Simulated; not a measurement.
# CHBO2S: vertical spin-state energies in Python

The task is vertical spin-state energies, for CHBO2S. SMILES: O=C1OB1S.

Computed with the Python package of the program. Level of theory: MP2/def2-TZVP.

## (1) The structure

Bond lengths: O1–C2 1.306 Å, C2–O3 1.461 Å, C2–B4 1.490 Å, O3–B4 1.513 Å, B4–S5 1.861 Å, S5–H6 1.419 Å. Angles: O1–C2–O3 149.2°, O1–C2–B4 148.8°, O3–C2–B4 61.7°, C2–O3–B4 60.1°, C2–B4–O3 58.2°, C2–B4–S5 153.4°, O3–B4–S5 147.5°, B4–S5–H6 94.6°.

No structure file is read: the coordinates are typed or built in the script.

## (2) The code

Input file spin_chbo2s.py:

```python
"""Gap between spin states of CHBO2S at one geometry."""

import dft

geometry = (
    dft.Crystal.molecule()
    .atom("O", (0.7552, -1.8276, 1.4106))
    .atom("C", (0.2958, -1.1885, 0.3684))
    .atom("O", (-0.3319, -1.2251, -0.95))
    .atom("B", (0.1615, 0.089, -0.386))
    .atom("S", (0.2171, 1.9426, -0.5415))
    .atom("H", (-1.0557, 2.1455, 0.0523))
)

setup = (
    geometry.calculation()
    .basis(gaussian="def2-TZVP")
    .correlation("MP2", electrons="valence")
    .accuracy("medium")
)
found = {}
for unpaired in [0, 2]:
    r = setup.spin("collinear", total=unpaired).run().report
    s = unpaired / 2
    found[unpaired] = r["free_energy_ev"]
    print(f"2S+1 = {unpaired + 1}: E = {found[unpaired]:.5f} eV, <S^2> = {abs(r['mean_field']['state']['spin_squared']):.3f} (pure state {s * (s + 1):.2f})")
lowest = min(found, key=found.get)
for unpaired, e in found.items():
    print(f"multiplicity {unpaired + 1}: {23.060548 * (e - found[lowest]):.1f} kcal/mol above the lowest")
```

## (3) The calls as engine input

The package turns the script's settings into the engine's input (first run):

```yaml
crystal:
  periodic: [false, false, false]
  atoms:
    - { symbol: O, position_ang: [0.7552, -1.8276, 1.4106] }
    - { symbol: C, position_ang: [0.2958, -1.1885, 0.3684] }
    - { symbol: O, position_ang: [-0.3319, -1.2251, -0.95] }
    - { symbol: B, position_ang: [0.1615, 0.089, -0.386] }
    - { symbol: S, position_ang: [0.2171, 1.9426, -0.5415] }
    - { symbol: H, position_ang: [-1.0557, 2.1455, 0.0523] }
accuracy: medium
basis:
  gaussian:
    orbitals: def2-TZVP
magnetization:
  spin_polarized: true
  initial_magnetization: 0.0
correlation:
  method: mp2
  electrons: valence
```

## (4) Running it

Command:

```bash
python spin_chbo2s.py
```

Standard output:

```text
2S+1 = 1: E = -16634.65162 eV, <S^2> = 0.012 (pure state 0.00)
2S+1 = 3: E = -16631.25668 eV, <S^2> = 2.062 (pure state 2.00)
multiplicity 1: 0.0 kcal/mol above the lowest
multiplicity 3: 78.3 kcal/mol above the lowest
```

It took 29 s on 1 thread of Arm Neoverse V2, shared host; peak memory 0.42 GiB.

## (5) What changed from run to run

The engine's inputs for the other runs:

Run 2, against run 1:

```diff
@@ -16 +16 @@
-  initial_magnetization: 0.0
+  initial_magnetization: 2.0
```

Lines on the test bed's own set-up are left out of the output.

## (6) The engine's runs

The 2 runs, in the order started:

```csv
run,2S+1,energy from run 1 (eV),<S²>,iterations in all,CPU time (s)
1,1,0.0000,0.01,60,16
2,3,3.3949,2.06,61,13
```

## (7) Summary of results

```
        quantity             value
   runs compared                 2
          lowest  run 1 (2S+1 = 1)
next above it by          3.395 eV
```

In order: multiplicity 1 (+0.00 eV) and multiplicity 3 (+3.39 eV), all at the one geometry. The geometry is a force-field or estimated start, not a minimum of this method, and the basis set is short of its limit. All parts are taken at fixed geometry, without zero-point energy.
